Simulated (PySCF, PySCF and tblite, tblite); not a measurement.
# C7H10O: a path driven as ring inversion, and NMR exchange

Aim: the barrier and rate of ring inversion in C7H10O (`C1=C\COC/C=C\C/1`), and what it does to NMR lines.

Programs: PySCF 2.14.0 with density-fitted response routines of our own, and tblite 0.8.0. All values are computed, except where a source is named. Atoms count from 0 throughout.

## (1) The molecule as given

18 atoms, charge 0, multiplicity 1; geometry from: force field or distance geometry start.

Bonds of the start (Å): C0–C1 1.35, C0–C7 1.50, C0–H8 1.09, C1–C2 1.48, C1–H9 1.10, C2–H10 1.10, C2–H11 1.10, C2–O3 1.44, C4–C5 1.50, C4–H12 1.10, C4–H13 1.08, C5–C6 1.35, C5–H14 1.10, C6–C7 1.49, C6–H15 1.09, C7–H16 1.10, C7–H17 1.09, O3–C4 1.42.

## (2) GFN2-xTB relaxation, start minimum

The job: settings as JSON, then the geometry in Å.

```
{"job": {"xc": "GFN2-xTB", "basis": "xTB", "kind": "relax"}, "charge": 0, "multiplicity": 1}
C      0.975100    -1.431700     0.244800
C     -0.328000    -1.651700     0.539300
C     -1.537200    -0.922600     0.084600
O     -1.273000     0.159800    -0.821500
C     -1.101300     1.412300    -0.172400
C      0.320800     1.735200     0.166800
C      1.430800     0.998000    -0.029200
C      1.488000    -0.353600    -0.663900
H      1.727100    -2.073900     0.694900
H     -0.541000    -2.480700     1.232800
H     -2.171700    -1.634800    -0.471400
H     -2.143500    -0.586400     0.941100
H     -1.446200     2.171900    -0.885400
H     -1.735300     1.508300     0.702600
H      0.451700     2.713700     0.650200
H      2.382700     1.397800     0.318000
H      0.966100    -0.364300    -1.631000
H      2.526200    -0.591100    -0.912000
```

The run is started by

```console
OMP_NUM_THREADS=1 python ens_run.py task.json out
```

This one command runs the whole study; its stages follow in the order run.

The log of the run:

```text
step      E/eV     max force
  0    -655.36278    2.041
  1    -655.44213    1.465
  2    -655.47623    0.326
  3    -655.48658    0.276
  4    -655.50012    0.163
  5    -655.50341    0.146
  6    -655.50821    0.102
  7    -655.51028    0.127
  8    -655.51177    0.118
  9    -655.51287    0.103
 10    -655.51415    0.081
 11    -655.51550    0.088
 12    -655.51672    0.087
 13    -655.51824    0.095
 14    -655.51975    0.087
 15    -655.52097    0.071
 16    -655.52199    0.078
 17    -655.52329    0.107
 18    -655.52519    0.139
 19    -655.52747    0.134
 20    -655.52922    0.083
 21    -655.53003    0.049
 22    -655.53040    0.051
 23    -655.53076    0.051
 24    -655.53116    0.043
 25    -655.53149    0.038
 26    -655.53173    0.034
 27    -655.53194    0.034
 28    -655.53215    0.034
 29    -655.53233    0.027
 30    -655.53248    0.028
 31    -655.53262    0.030
 32    -655.53278    0.030
 33    -655.53296    0.033
 34    -655.53312    0.028
 35    -655.53323    0.021
 36    -655.53329    0.016
 37    -655.53333    0.011
 38    -655.53334    0.006
 39    -655.53335    0.005
 40    -655.53335    0.005
 41    -655.53335    0.004
 42    -655.53336    0.004
 43    -655.53336    0.003
 44    -655.53336    0.003
```

The energy fell by 0.171 eV, and the atoms moved 0.10 Å (root mean square).

## (3) Relaxed scan, ring torsion 6 driven

The job: settings as JSON, then the geometry in Å.

```
{"job": {"xc": "GFN2-xTB", "basis": "xTB", "coordinate": [["t", [5, 6, 7, 0], 1.0]], "kind": "drive"}, "charge": 0, "multiplicity": 1}
C      0.976689    -1.410351     0.251742
C     -0.285431    -1.613871     0.591226
C     -1.510388    -0.927615     0.051292
O     -1.325496     0.162970    -0.817545
C     -1.065719     1.402744    -0.206020
C      0.346072     1.693726     0.224256
C      1.432573     0.977706    -0.013359
C      1.449498    -0.355105    -0.709846
H      1.748943    -1.997264     0.730786
H     -0.529575    -2.382970     1.312925
H     -2.077655    -1.661623    -0.537118
H     -2.144745    -0.626338     0.903036
H     -1.351582     2.151224    -0.957632
H     -1.730189     1.538892     0.664994
H      0.428282     2.633155     0.755907
H      2.384309     1.330325     0.360999
H      0.784469    -0.323829    -1.572662
H      2.461185    -0.585456    -1.044637
```

The log of the run:

```text
point  coordinate     E/eV
  0    -63.100     -655.51586
  1    -49.500     -655.47000
  2    -35.800     -655.38828
  3    -21.900     -655.28875
  4     -7.700     -655.19651
  5      6.500     -655.13316
  6     20.800     -655.12185
  7     34.900     -655.11702
  8     49.300     -655.14346
  9     63.800     -655.39076
 10     77.000     -655.46148
```

The highest point is number 7, 9.2 kcal/mol above the first.

## (4) Relaxed scan, ring torsion 3 driven

The job: settings as JSON, then the geometry in Å.

```
{"job": {"xc": "GFN2-xTB", "basis": "xTB", "coordinate": [["t", [2, 3, 4, 5], 1.0]], "kind": "drive"}, "charge": 0, "multiplicity": 1}
C      0.791076    -1.484125    -0.324761
C     -0.519695    -1.675762    -0.327743
C     -1.520189    -0.828428     0.415657
O     -1.771999     0.441895    -0.155058
C     -0.922800     1.507545     0.227050
C      0.332352     1.651797    -0.595048
C      1.391288     0.860067    -0.512923
C      1.479003    -0.347545     0.376307
H      1.427664    -2.136422    -0.907184
H     -0.935172    -2.487007    -0.908360
H     -2.492885    -1.329281     0.406082
H     -1.204769    -0.709607     1.464326
H     -1.537903     2.403966     0.103848
H     -0.663179     1.412963     1.293360
H      0.333983     2.466525    -1.305144
H      2.239557     1.033737    -1.161261
H      2.522270    -0.599064     0.568846
H      0.982093    -0.143839     1.327962
```

The log of the run:

```text
point  coordinate     E/eV
  0     74.900     -655.43508
  1     62.300     -655.35318
  2     49.100     -655.25703
  3     35.700     -655.18709
  4     22.400     -655.14680
  5      9.300     -655.12423
  6     -4.200     -655.14083
  7    -17.800     -655.20806
  8    -31.000     -655.30164
  9    -43.800     -655.38770
 10    -56.100     -655.42614
 11    -68.400     -655.39551
 12    -81.800     -655.33137
```

The highest point is number 5, 7.2 kcal/mol above the first.

## (5) Relaxed scan, ring torsion 2 driven

The job: settings as JSON, then the geometry in Å.

```
{"job": {"xc": "GFN2-xTB", "basis": "xTB", "coordinate": [["t", [1, 2, 3, 4], 1.0]], "kind": "drive"}, "charge": 0, "multiplicity": 1}
C      0.466117    -1.410997    -0.631690
C     -0.758719    -1.506215    -0.134704
C     -1.356843    -0.569355     0.874017
O     -1.889671     0.596804     0.264779
C     -0.967035     1.301629    -0.551778
C      0.286213     1.656112     0.194404
C      1.320512     0.848111     0.377569
C      1.592156    -0.503754    -0.221021
H      0.760628    -2.124276    -1.393583
H     -1.434005    -2.243894    -0.545985
H     -2.210937    -1.030539     1.374061
H     -0.607956    -0.294114     1.630668
H     -0.724517     0.711466    -1.447309
H     -1.504580     2.201667    -0.856985
H      0.275994     2.613762     0.696484
H      2.146327     1.211256     0.979321
H      2.227159    -0.339145    -1.100825
H      2.209978    -1.066282     0.490551
```

The log of the run:

```text
point  coordinate     E/eV
  0    -41.700     -655.39524
  1    -28.200     -655.31046
  2    -13.700     -655.33428
  3      0.200     -655.34065
  4     14.100     -655.37586
  5     27.900     -655.42706
  6     41.500     -655.47529
  7     54.900     -655.50669
  8     68.500     -655.52590
  9     82.000     -655.53308
```

The highest point is number 1, 2.0 kcal/mol above the first.

## (6) Nudged elastic band, leg 1

The job: settings as JSON, then the geometry in Å.

```
{"job": {"xc": "GFN2-xTB", "basis": "xTB", "kind": "neb"}, "charge": 0, "multiplicity": 1}
C      0.976689    -1.410351     0.251742
C     -0.285431    -1.613871     0.591226
C     -1.510388    -0.927615     0.051292
O     -1.325496     0.162970    -0.817545
C     -1.065719     1.402744    -0.206020
C      0.346072     1.693726     0.224256
C      1.432573     0.977706    -0.013359
C      1.449498    -0.355105    -0.709846
H      1.748943    -1.997264     0.730786
H     -0.529575    -2.382970     1.312925
H     -2.077655    -1.661623    -0.537118
H     -2.144745    -0.626338     0.903036
H     -1.351582     2.151224    -0.957632
H     -1.730189     1.538892     0.664994
H      0.428282     2.633155     0.755907
H      2.384309     1.330325     0.360999
H      0.784469    -0.323829    -1.572662
H      2.461185    -0.585456    -1.044637
```

The log of the run:

```text
image   E - E0 / eV
  0       0.0000
  1       0.0282
  2       0.2496
  3       0.4062
  4       0.3821
  5       0.2305
  6       0.0658
```

The highest point is number 3, 9.4 kcal/mol above the first.

## (7) Saddle search, leg 1

The job: settings as JSON, then the geometry in Å.

```
{"job": {"xc": "GFN2-xTB", "basis": "xTB", "kind": "saddle"}, "charge": 0, "multiplicity": 1}
C      0.750430    -1.369038     0.334749
C     -0.556818    -1.589807     0.317798
C     -1.752677    -0.821507    -0.169563
O     -1.591759     0.512516    -0.554326
C     -0.918694     1.334947     0.389719
C      0.336211     1.835578    -0.261014
C      1.372799     1.076721    -0.573423
C      1.700537    -0.343081    -0.220162
H      1.329345    -2.167985     0.791539
H     -0.886328    -2.520558     0.768741
H     -2.157898    -1.325661    -1.055769
H     -2.518758    -0.887948     0.626464
H     -1.580964     2.170636     0.644340
H     -0.695033     0.775340     1.303915
H      0.318318     2.861970    -0.597891
H      2.186822     1.539389    -1.121262
H      2.132446    -0.802554    -1.119915
H      2.532021    -0.278958     0.496060
```

The log of the run:

```text
step      E/eV     max force
  0    -655.12717   0.0175
  1    -655.12455   0.0781
  2    -655.12630   0.0228
  3    -655.12545   0.0239
  4    -655.12404   0.0329
  5    -655.12255   0.0583
  6    -655.12155   0.0170
  7    -655.12039   0.0491
  8    -655.12107   0.0073
  9    -655.12051   0.0164
 10    -655.12015   0.0175
 11    -655.11998   0.0088
 12    -655.11997   0.0071
 13    -655.11997   0.0000
lowest wavenumbers (cm-1): -79.8 117.7 201.6 257.7 339.8 361.3
```

Point group C1; 1 imaginary mode, 80i cm⁻¹, carried by C7, H16, H17. Steps downhill from it reached both ends.

## (8) Nudged elastic band, leg 2

The job: settings as JSON, then the geometry in Å.

```
{"job": {"xc": "GFN2-xTB", "basis": "xTB", "kind": "neb"}, "charge": 0, "multiplicity": 1}
C      0.791076    -1.484125    -0.324761
C     -0.519695    -1.675762    -0.327743
C     -1.520189    -0.828428     0.415657
O     -1.771999     0.441895    -0.155058
C     -0.922800     1.507545     0.227050
C      0.332352     1.651797    -0.595048
C      1.391288     0.860067    -0.512923
C      1.479003    -0.347545     0.376307
H      1.427664    -2.136422    -0.907184
H     -0.935172    -2.487007    -0.908360
H     -2.492885    -1.329281     0.406082
H     -1.204769    -0.709607     1.464326
H     -1.537903     2.403966     0.103848
H     -0.663179     1.412963     1.293360
H      0.333983     2.466525    -1.305144
H      2.239557     1.033737    -1.161261
H      2.522270    -0.599064     0.568846
H      0.982093    -0.143839     1.327962
```

The log of the run:

```text
image   E - E0 / eV
  0       0.0000
  1       0.0949
  2       0.2423
  3       0.3386
  4       0.2246
  5       0.0652
  6       0.0343
```

The highest point is number 3, 7.8 kcal/mol above the first.

## (9) Saddle search, leg 2

The job: settings as JSON, then the geometry in Å.

```
{"job": {"xc": "GFN2-xTB", "basis": "xTB", "kind": "saddle"}, "charge": 0, "multiplicity": 1}
C      0.667547    -1.499526    -0.581550
C     -0.621861    -1.603046    -0.311116
C     -1.297956    -0.783695     0.748732
O     -1.937346     0.344348     0.192601
C     -1.181192     1.467626    -0.219092
C      0.316025     1.607434    -0.198404
C      1.400926     0.853601    -0.065433
C      1.599585    -0.615853     0.192358
H      1.103807    -2.060911    -1.395685
H     -1.268415    -2.230431    -0.906634
H     -2.114173    -1.352994     1.204489
H     -0.595113    -0.480602     1.534188
H     -1.485973     1.669425    -1.259359
H     -1.559676     2.308460     0.386166
H      0.524358     2.657819    -0.387561
H      2.341024     1.389267    -0.137776
H      2.630687    -0.866346    -0.061351
H      1.477746    -0.804575     1.265426
```

The log of the run:

```text
step      E/eV     max force
  0    -655.12896   0.0091
  1    -655.12956   0.0561
  2    -655.12942   0.0095
  3    -655.12968   0.0141
  4    -655.12970   0.0010
lowest wavenumbers (cm-1): -167.4 84.6 222.0 257.9 299.3 364.6
```

Point group C1; 1 imaginary mode, 167i cm⁻¹, carried by C4, O3, H12, H13. Steps downhill from it reached both ends.

## (10) Nudged elastic band, leg 3

The job: settings as JSON, then the geometry in Å.

```
{"job": {"xc": "GFN2-xTB", "basis": "xTB", "kind": "neb"}, "charge": 0, "multiplicity": 1}
C      0.471718    -1.411167    -0.628482
C     -0.752582    -1.508157    -0.130629
C     -1.354113    -0.568932     0.873789
O     -1.888935     0.593618     0.259644
C     -0.966690     1.299752    -0.556197
C      0.284512     1.658114     0.191422
C      1.320416     0.852473     0.375843
C      1.595355    -0.498784    -0.222678
H      0.768070    -2.126943    -1.387260
H     -1.425385    -2.250334    -0.537725
H     -2.207864    -1.030302     1.374255
H     -0.606923    -0.289107     1.630299
H     -0.720983     0.709175    -1.450554
H     -1.506376     2.197912    -0.863206
H      0.271020     2.615485     0.693955
H      2.144447     1.216964     0.979106
H      2.226471    -0.332838    -1.104987
H      2.217990    -1.058415     0.486969
```

The log of the run:

```text
image   E - E0 / eV
  0       0.0000
  1       0.0178
  2       0.0301
  3       0.0720
  4       0.0984
  5      -0.0715
  6      -0.1001
```

The highest point is number 4, 2.3 kcal/mol above the first.

## (11) Saddle search, leg 3

The job: settings as JSON, then the geometry in Å.

```
{"job": {"xc": "GFN2-xTB", "basis": "xTB", "kind": "saddle"}, "charge": 0, "multiplicity": 1}
C      0.562870    -1.278409    -0.680923
C     -0.713851    -1.435885    -0.362782
C     -1.325173    -0.854444     0.875798
O     -1.502429     0.561011     0.870542
C     -1.042636     1.304561    -0.238086
C      0.407663     1.718899    -0.191390
C      1.482710     0.960967    -0.028652
C      1.550526    -0.530743     0.161208
H      0.940987    -1.689054    -1.606964
H     -1.378303    -1.976334    -1.022228
H     -2.318232    -1.288668     1.044501
H     -0.697303    -1.094084     1.747370
H     -1.245769     0.771637    -1.178567
H     -1.659918     2.208096    -0.221281
H      0.559962     2.784728    -0.300547
H      2.447315     1.453035    -0.006761
H      2.560543    -0.866232    -0.080885
H      1.371037    -0.749083     1.219646
```

The log of the run:

```text
step      E/eV     max force
  0    -655.33492   0.0103
  1    -655.33303   0.0836
  2    -655.33357   0.0208
  3    -655.33320   0.0391
  4    -655.33324   0.0065
  5    -655.33324   0.0017
lowest wavenumbers (cm-1): -108.0 177.3 246.4 262.3 303.1 385.6
```

Point group C1; 1 imaginary mode, 108i cm⁻¹, carried by O3, C2, C7. Steps downhill from it reached both ends.

## (12) Shieldings, start: B3LYP/pcSseg-1

The job: settings as JSON, then the geometry in Å.

```
{"job": {"kind": "nmr", "xc": "B3LYP", "basis": "pcSseg-1", "pop": false}, "charge": 0, "multiplicity": 1}
C      0.976689    -1.410351     0.251742
C     -0.285431    -1.613871     0.591226
C     -1.510388    -0.927615     0.051292
O     -1.325496     0.162970    -0.817545
C     -1.065719     1.402744    -0.206020
C      0.346072     1.693726     0.224256
C      1.432573     0.977706    -0.013359
C      1.449498    -0.355105    -0.709846
H      1.748943    -1.997264     0.730786
H     -0.529575    -2.382970     1.312925
H     -2.077655    -1.661623    -0.537118
H     -2.144745    -0.626338     0.903036
H     -1.351582     2.151224    -0.957632
H     -1.730189     1.538892     0.664994
H      0.428282     2.633155     0.755907
H      2.384309     1.330325     0.360999
H      0.784469    -0.323829    -1.572662
H      2.461185    -0.585456    -1.044637
```

The log of the run:

```text
coarse grid: 14888 points
cycle   1  E = -347.7190324430  dE =  1.125e+00  |g| = 6.674e-01  |ddm| = 3.874e+00
cycle   2  E = -347.6187567779  dE =  1.003e-01  |g| = 9.898e-01  |ddm| = 1.725e+00
cycle   3  E = -347.8093204965  dE = -1.906e-01  |g| = 1.382e-01  |ddm| = 1.224e+00
cycle   4  E = -347.8126284728  dE = -3.308e-03  |g| = 5.493e-02  |ddm| = 1.454e-01
cycle   5  E = -347.8132672714  dE = -6.388e-04  |g| = 2.010e-02  |ddm| = 5.817e-02
cycle   6  E = -347.8133567151  dE = -8.944e-05  |g| = 7.637e-03  |ddm| = 2.315e-02
cycle   7  E = -347.8133710963  dE = -1.438e-05  |g| = 4.991e-04  |ddm| = 7.490e-03
cycle   8  E = -347.8133711475  dE = -5.123e-08  |g| = 1.407e-04  |ddm| = 6.983e-04
final grid: 143384 points
cycle   9  E = -347.8908046322  dE = -4.976e-05  |g| = 6.917e-03  |ddm| = 3.933e-02
cycle  10  E = -347.8907978726  dE =  6.760e-06  |g| = 8.983e-03  |ddm| = 1.279e-02
cycle  11  E = -347.8908161196  dE = -1.825e-05  |g| = 9.616e-04  |ddm| = 7.396e-03
cycle  12  E = -347.8908162805  dE = -1.608e-07  |g| = 2.621e-04  |ddm| = 1.147e-03
cycle  13  E = -347.8908162933  dE = -1.285e-08  |g| = 4.580e-05  |ddm| = 3.305e-04
cycle  14  E = -347.8908162938  dE = -4.181e-10  |g| = 1.034e-05  |ddm| = 6.331e-05
converged SCF energy = -347.8908162938

GIAO shielding tensors (ppm)
atom      isotropic    diamagn.    paramagn.     s11        s22        s33       span
  0 C       41.586     254.401    -212.815    -80.642     52.871    152.528    233.170
  1 C       43.215     257.551    -214.336    -72.142     61.198    140.589    212.730
  2 C       98.992     242.303    -143.311     68.748     82.481    145.746     76.998
  3 O      283.775     399.900    -116.125    266.973    282.310    302.042     35.069
  4 C       98.972     242.318    -143.347     68.699     82.477    145.739     77.041
  5 C       43.223     257.541    -214.317    -72.112     61.179    140.604    212.716
  6 C       41.609     254.402    -212.793    -80.559     52.878    152.508    233.067
  7 C      151.064     248.621     -97.557    130.793    160.700    161.700     30.907
  8 H       25.598      31.097      -5.499     23.104     25.563     28.128      5.024
  9 H       26.363      30.926      -4.563     24.688     26.101     28.300      3.613
 10 H       26.673      27.946      -1.274     22.315     26.176     31.527      9.211
 11 H       27.680      29.446      -1.766     22.943     27.820     32.277      9.334
 12 H       26.671      27.944      -1.273     22.310     26.175     31.528      9.217
 13 H       27.678      29.449      -1.771     22.946     27.817     32.272      9.326
 14 H       26.364      30.920      -4.556     24.689     26.104     28.300      3.611
 15 H       25.600      31.094      -5.494     23.105     25.566     28.128      5.023
 16 H       26.966      31.541      -4.575     23.306     28.204     29.388      6.082
 17 H       29.666      30.013      -0.348     26.162     28.105     34.730      8.568
```

Run time: 18 s. Hardware: 1 thread of Intel Xeon 6975P-C, shared host; peak memory 0.85 GiB.

In short: HOMO -6.50 eV, LUMO -0.14 eV; dipole 1.04 D.

(Part 1 of 3 ends here.)
